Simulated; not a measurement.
# Sr: one cell under several functionals, part 2 of 2

Aim: hold the geometry of Sr and change the functional (LDA, PBEsol, PBE), with LAPW and PAW, to see how pressure and electronic structure move.

Several functionals; a Materials Project cell. Earlier steps stand in the parts before.

### 6 PBE, LAPW

input.yaml

```yaml
crystal:
  lattice:
    - [0.0, 3.0336031291, 3.0336031291]
    - [3.0336031291, 0.0, 3.0336031291]
    - [3.0336031291, 3.0336031291, 0.0]
  atoms:
    - { symbol: Sr, position: [0.0, 0.0, 0.0] }
kpoints:
  mp_grid: { grid: [9, 9, 9] }
  band_path:
    path:
      - [0.0, 0.0, 0.0]
      - [0.5, 0.0, 0.5]
      - [0.625, 0.25, 0.625]
      - [0.375, 0.375, 0.75]
      - [0.0, 0.0, 0.0]
      - [0.5, 0.5, 0.5]
      - [0.5, 0.25, 0.75]
      - [0.5, 0.0, 0.5]
    npoints: 5
scf:
  occupations: { method: fermi_dirac, width: 0.03 }
hamiltonian:
  xc: pbe
  pseudopotentials: { kind: all_electron, lapw: { basis_error: 0.00025 } }
output:
  forces: true
  stress: true
  eigenvalues: true
```

The program printed:

```text
LAPW: plane waves up to 4.693 Å⁻¹, error target 2.5e-4 eV per atom; small_component_spin mean_spin; Sr in spheres of 2.145 Å, 20 of its electrons in bands, Dirac shells []
Engine: dft
Pseudopotentials: kind: all_electron
Pseudopotential: Sr, LAPW, valence charge 20, Koelling and Harmon's equation, gaussian nucleus
Functional definition: PBE
  parameter kappa = 0.804
  parameter beta = 0.06672455060314922
  exchange = pbe_x(kappa = kappa, mu = beta*pi^2/3)
  correlation = pbe_c(beta = beta)
Crystal: 1 atoms, lattice volume = 55.835 Å³
Basis set: ecut = 83.90362978135562 eV, 113 PW (Γ), exchange–correlation at level 2
Bands: 14, of which v1, the nominal top of the filled ones, is band 10 counted from 1 (9 counted from 0)
Symmetry: 48 space group operations
Space group: Fm-3m (ITA 225), of the structure as read, at distance tolerance 3.8e-5 Å
k-points: 35 of 729
Non-local potential: Sr, projectors of the file, none
Initial density: superposition of atomic densities (chi_scale 0.1, normalization cell)
Initial wavefunctions: plane waves of lowest kinetic energy (no species holds an atomic orbital)
Functional: x = pbe(κ = 0.804, μ = 0.2195149727645171), c = pbe(β = 0.06672455060314922)
iter 1 solved again at ethr=6.15e-5 eV; its pass at ethr=1.00e-1 eV (dr2=1.23e-2 eV) is discarded
SCF iter   1: F=—  HF=-86519.094529 eV  |F-HF|=—  |Δ(HF+E_count)|=         —  Δρ=3.15e-3  dr2=1.23e-2  ethr=6.15e-5  ⟨swp⟩=3.4  Hψ=3213  notcnv=0
preconditioner: auto → none  [insulator: Δε(μ)=0.080 eV  Ē_g=3.463 eV  σ=0.030 eV  W_gap=0.58  n_scr=14 (ndim 8)  ℏωp=7.0 eV  f_vac=0.000  D(μ)=1.26/eV (n_scr^D=8)  ε∞_Penn≈5.1]
SCF iter   2: F=—  HF=-86519.099799 eV  |F-HF|=—  |Δ(HF+E_count)|=   5.27e-3  Δρ=1.63e-3  dr2=3.24e-3  ethr=6.14e-5  ⟨swp⟩=2.0  Hψ=1510  notcnv=0
iter 3 solved again at ethr=1.91e-8 eV; its pass at ethr=1.62e-5 eV (dr2=3.83e-6 eV) is discarded
SCF iter   3: F=—  HF=-86519.101706 eV  |F-HF|=—  |Δ(HF+E_count)|=   1.91e-3  Δρ=5.90e-5  dr2=3.95e-6  ethr=1.91e-8  ⟨swp⟩=3.0  Hψ=2561  notcnv=0
SCF iter   4: F=—  HF=-86519.101697 eV  |F-HF|=—  |Δ(HF+E_count)|=   8.96e-6  Δρ=2.97e-5  dr2=9.44e-7  ethr=1.91e-8  ⟨swp⟩=2.0  Hψ=1510  notcnv=0
SCF iter   5: F=-86519.101698 eV  HF=-86519.101698 eV  |F-HF|=1.46e-8  |Δ(HF+E_count)|=   7.64e-7  Δρ=6.17e-6  dr2=4.25e-8  ethr=4.72e-9  ⟨swp⟩=2.0  Hψ=1510  notcnv=0
SCF 1 converged in 5 iterations: F = -86519.101698 eV  dr2 = 4.25e-8
NSCF: frozen V_eff on 36 k-points
SCF converged after 5 iterations
Free energy (F): -86519.101698 eV
Harris-Foulkes:  -86519.101698 eV  (|F-HF|=1.46e-8)
Internal energy: -86519.097556 eV  (E = F + TS)
E sigma→0 (E₀):  -86519.099627 eV
Entropy (-TS):   -0.004142 eV (-4.142 meV/atom)
Fermi energy:    5.835013 eV
--- Per-component energies (eV) ---
  E_band       = -1306.401034
  E_kinetic    = 89086.196181
  E_xc         = -2861.728622
  E_electrostatic = -172743.565115  (all electrons and nuclei)
  E_smearing   = -0.004142  (= −TS)
  E_closure    = 0.000000  (closes the sum)
  E_atoms      = -86517.490528  (free atoms, spherical and without spin; not in F)
  Σ components = -86519.101698   (vs F -86519.101698, Δ=0.00e0)
  Basis errors (estimates in eV, not in F): energy 6.8e-5 per atom: plane waves 6.5e-5 (3.3e-5 summed), levels above the bands 1.1e-54, relativity 2.6e-8, radial functions 2.8e-6, core shells 8.4e-10; eigenvalues (radial functions only) 2.4e-7; not estimated: angular momenta, meshes, grids; target (lapw.basis_error) 2.5e-4; muffin-tin radii Sr 2.145 Å
--- Forces (eV/Å), atoms counted from 1 ---
  atom   1  Sr    -0.00000000     0.00000000     0.00000000
  max |Σ_I F_I| component: 2.05e-32 eV/Å
--- Stress (GPa, compression-positive) ---
       -0.251310       0.000000       0.000000
        0.000000      -0.251310      -0.000000
        0.000000      -0.000000      -0.251310
  P = ⅓ Tr σ = -0.2513 GPa (-2.513 kbar)
--- Band table (eV; the first three rows and the last of 35) ---
  k-point 0: bands = ["-117.7703", "-117.7703", "-117.7703", "-117.7691", "-117.7691", "-30.7669", "-12.6589", "-12.6589", "-12.6589", "2.2266", "8.1844", "8.1844", "8.1844", "9.6286"]
  k-point 1: bands = ["-117.7703", "-117.7703", "-117.7703", "-117.7691", "-117.7691", "-30.7653", "-12.6812", "-12.6619", "-12.6619", "2.4213", "7.8894", "8.2704", "8.2704", "9.5167"]
  k-point 2: bands = ["-117.7703", "-117.7703", "-117.7703", "-117.7691", "-117.7691", "-30.7615", "-12.7369", "-12.6695", "-12.6695", "2.9727", "7.2712", "8.3526", "8.3526", "9.4998"]
  k-point 34: bands = ["-117.7703", "-117.7703", "-117.7703", "-117.7691", "-117.7691", "-30.7499", "-12.7921", "-12.7688", "-12.7235", "5.7960", "6.4380", "6.4822", "8.2885", "10.5757"]
```

It took 2.7 s on 1 thread, shared host.

Result: pressure -0.25 GPa; no gap.

### 7 PBE, PAW

input.yaml: that of step 6 with these lines changed.

```diff
@@ -24,3 +24,3 @@
   xc: pbe
-  pseudopotentials: { kind: all_electron, lapw: { basis_error: 0.00025 } }
+  pseudopotentials: { kind: paw }
 output:
@@ -29 +29,2 @@
   eigenvalues: true
+  efg: { contact_densities: true }
```

The program printed:

```text
Sr: output.efg is read without spin–orbit coupling, which moves field gradients at and beside such atoms by some per cent and up to a factor of two; PAW files take it under magnetization.noncollinear and magnetization.spin_orbit
[... 8 set-up lines as earlier in the session ...]
Crystal: 1 atoms, lattice volume = 55.835 Å³
Basis set: ecut = 420 eV, 1067 PW (Γ), exchange–correlation on 60×60×60 points (8 copies of the dense FFT grid, shifted against one another)
Bands: 9, of which v1, the nominal top of the filled ones, is band 5 counted from 1 (4 counted from 0)
[... 2 set-up lines as earlier in the session ...]
k-points: 35 of 729
[... 6 set-up lines as earlier in the session ...]
SCF iter   1: F=—  HF=-3544.218753 eV  |F-HF|=—  |Δ(HF+E_count)|=         —  Δρ=8.84e-4  dr2=6.04e-4  ethr=1.77e-3  ⟨swp⟩=7.3  Hψ=2822  notcnv=0
preconditioner: auto → none  [insulator: Δε(μ)=0.076 eV  Ē_g=3.461 eV  σ=0.030 eV  W_gap=0.56  n_scr=8 (ndim 8)  ℏωp=7.0 eV  f_vac=0.000  D(μ)=1.32/eV (n_scr^D=8)  ε∞_Penn≈5.1]
SCF iter   2: F=—  HF=-3544.219275 eV  |F-HF|=—  |Δ(HF+E_count)|=   5.21e-4  Δρ=3.63e-4  dr2=1.11e-4  ethr=6.04e-6  ⟨swp⟩=2.7  Hψ=918  notcnv=0
SCF iter   3: F=—  HF=-3544.219318 eV  |F-HF|=—  |Δ(HF+E_count)|=   4.30e-5  Δρ=9.48e-5  dr2=5.62e-6  ethr=1.11e-6  ⟨swp⟩=1.1  Hψ=317  notcnv=0
SCF iter   4: F=—  HF=-3544.219314 eV  |F-HF|=—  |Δ(HF+E_count)|=   4.06e-6  Δρ=1.92e-5  dr2=9.89e-8  ethr=5.62e-8  ⟨swp⟩=2.5  Hψ=498  notcnv=0
iter 5 did not close the SCF: its close was put off for the readings that it lacked (scf_convergence_deferred on its scf_iter line)
SCF iter   5: F=-3544.219314 eV  HF=-3544.219314 eV  |F-HF|=1.76e-9  |Δ(HF+E_count)|=   1.94e-8  Δρ=1.01e-5  dr2=2.12e-8  ethr=9.89e-10  ⟨swp⟩=1.5  Hψ=358  notcnv=0
SCF iter   6: F=-3544.219314 eV  HF=-3544.219314 eV  |F-HF|=1.46e-9  |Δ(HF+E_count)|=   2.82e-9  Δρ=2.91e-6  dr2=2.58e-9  ethr=2.12e-10  ⟨swp⟩=3.2  Hψ=1395  notcnv=0
SCF 1 converged in 6 iterations: F = -3544.219314 eV  dr2 = 2.58e-9
NSCF: frozen V_eff on 36 k-points
SCF converged after 6 iterations
Free energy (F): -3544.219314 eV
Harris-Foulkes:  -3544.219314 eV  (|F-HF|=1.46e-9)
Internal energy: -3544.215174 eV  (E = F + TS)
E sigma→0 (E₀):  -3544.217244 eV
Entropy (-TS):   -0.004140 eV (-4.140 meV/atom)
Fermi energy:    4.953728 eV
--- Per-component energies (eV) ---
  E_band       = -137.516014
  E_kinetic    = 241.303557
  E_local      = -775.007894  (includes V_loc(G=0)·N_el)
  E_nonlocal   = 202.827096
  E_hartree    = 196.619506
  E_xc         = -171.170138
  E_vxc        = -159.171690  (∫ρ·V_xc dr)
  E_paw        = -2694.711612  (= ΣΔE_a)
  E_vpaw       = -40.705009  (= ΣTr[D̂ρ^β])
  E_aug_tail   = -0.000001  (compensation charges beyond the density's cutoff)
  E_ewald      = -544.075688
  E_smearing   = -0.004140  (= −TS)
  E_closure    = -0.000000  (closes the sum)
  Σ components = -3544.219314   (vs F -3544.219314, Δ=0.00e0)
--- Forces (eV/Å), atoms counted from 1 ---
  atom   1  Sr     0.00000000     0.00000000     0.00000000
  max |Σ_I F_I| component: 5.75e-32 eV/Å
--- Stress (GPa, compression-positive) ---
       -0.251331      -0.000000      -0.000000
       -0.000000      -0.251331      -0.000000
       -0.000000       0.000000      -0.251331
  P = ⅓ Tr σ = -0.2513 GPa (-2.513 kbar)
--- PAW observables at the nuclei: V_zz in 10²¹ V/m², potentials from the cell's mean, atoms counted from 1 ---
  atom   1  Sr V_zz =    -0.000000   η = 0.0000   by run symmetry: forbidden
            electrostatic potential = -5503.396895 V   contact ρ = 401087.417252 e/Å³
--- Band table (eV; the first three rows and the last of 35) ---
  k-point 0: bands = ["-31.6480", "-13.5402", "-13.5402", "-13.5402", "1.3451", "7.3029", "7.3029", "7.3029", "8.7471"]
  k-point 1: bands = ["-31.6465", "-13.5625", "-13.5433", "-13.5433", "1.5399", "7.0079", "7.3890", "7.3890", "8.6351"]
  k-point 2: bands = ["-31.6427", "-13.6183", "-13.5509", "-13.5509", "2.0913", "6.3898", "7.4711", "7.4711", "8.6184"]
  k-point 34: bands = ["-31.6311", "-13.6735", "-13.6502", "-13.6049", "4.9147", "5.5566", "5.6009", "7.4073", "9.6944"]
```

It took 2.4 s on 1 thread, shared host.

Read from it: pressure -0.25 GPa; no gap.

### 8 Comparison

| run | pressure (GPa) | SCF cycles, all passes | time |
| --- | --- | --- | --- |
| LDA, LAPW | -1.54 | 5 | 2.5 s |
| LDA, PAW | -1.54 | 6 | 2.3 s |
| PBEsol, LAPW | -0.83 | 5 | 2.6 s |
| PBEsol, PAW | -0.83 | 6 | 2.4 s |
| PBE, LAPW | -0.25 | 5 | 2.7 s |
| PBE, PAW | -0.25 | 6 | 2.4 s |

### 9 What came out

The summary covers parts 1 to 2.

```
               quantity      value
   pressure, LDA (LAPW)  -1.54 GPa
pressure, PBEsol (LAPW)  -0.83 GPa
   pressure, PBE (LAPW)  -0.25 GPa
```

What this shows: LAPW pressures run LDA (-1.5 GPa) < PBEsol (-0.8 GPa) < PBE (-0.3 GPa); a lower pressure means a smaller equilibrium volume. Over the pairs set side by side here (LDA, PBEsol, PBE), PAW stays within 0.01 GPa of LAPW.
